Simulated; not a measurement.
# CoTe2Pt: the cost of one run

Method: DFT PBEsol, scalar-relativistic, plane waves, PAW.

1 further run of the same task is left out (set aside as unsound or not needed).

## Step 1: Starting point

Symmetry: R-3m, No. 166, trigonal system. Conventional cell: a = 2.810 Å, b = 2.810 Å, c = 17.697 Å, α = 90.00°, β = 90.00°, γ = 120.00°. Co (site symmetry -3m) has 6 O at 1.89 Å as nearest neighbours. Pt (site symmetry -3m) is surrounded by 2 O at 1.99 Å. O (site symmetry 3m) has 3 Co at 1.89 Å and 1 Pt at 1.99 Å as nearest neighbours.

Coordinates:

```
Co Pt O
1.0
     1.40509    0.81123    5.89887
    -1.40509    0.81123    5.89887
     0.00000   -1.62246    5.89887
Co Pt O
1 1 2
Direct
  0.50000 0.50000 0.50000
  0.00000 0.00000 0.00000
  0.88776 0.88776 0.88776
  0.11224 0.11224 0.11224
```

It goes back to an entry of the Materials Project.

This cell was relaxed beforehand with the same method: volume 10.09 Å³/atom, gap on the mesh none (metal).

## Step 2: O → Te: the starting cell

The start of CoTe2Pt: fractional positions of relaxed CoPtO2, cell scaled by 1.227, a guess from tabulated radii. Atoms that may carry a moment start with parallel spins.

## Step 3: A first look at the start (CoTe2Pt)

Input file input.yaml:

```yaml
crystal:
  lattice:
    - [1.724168115, 0.9954489253, 7.2384243911]
    - [-1.724168115, 0.9954489253, 7.2384243911]
    - [0.0, -1.9908978506, 7.2384243911]
  atoms:
    - { symbol: Co, position: [0.5, 0.5, 0.5], spin: 3.0 }
    - { symbol: Pt, position: [0.0, 0.0, 0.0] }
    - { symbol: Te, position: [0.8877632707, 0.8877632707, 0.8877632707] }
    - { symbol: Te, position: [0.1122367293, 0.1122367293, 0.1122367293] }
basis:
  ecutwfc: 420
kpoints:
  mp_grid: { grid: [6, 6, 6] }
hamiltonian:
  xc: pbesol
scf:
  occupations: { method: gaussian, width: 0.1 }
  lower_state_search: "off"
output:
  forces: true
  stress: true
  eigenvalues: true
  populations: true
magnetization:
  spin_polarized: true
```

Launch:

```console
$ dft run input.yaml --threads 1 --pin off --max-ram 2560MiB --backend cpu --events-out ev --progress --plain --runs-dir out
```

What time and memory should one allow on 1 thread of AMD EPYC 9R45 (Zen 5), shared host?

About 7.2 s, with a peak of 0.52 GiB.
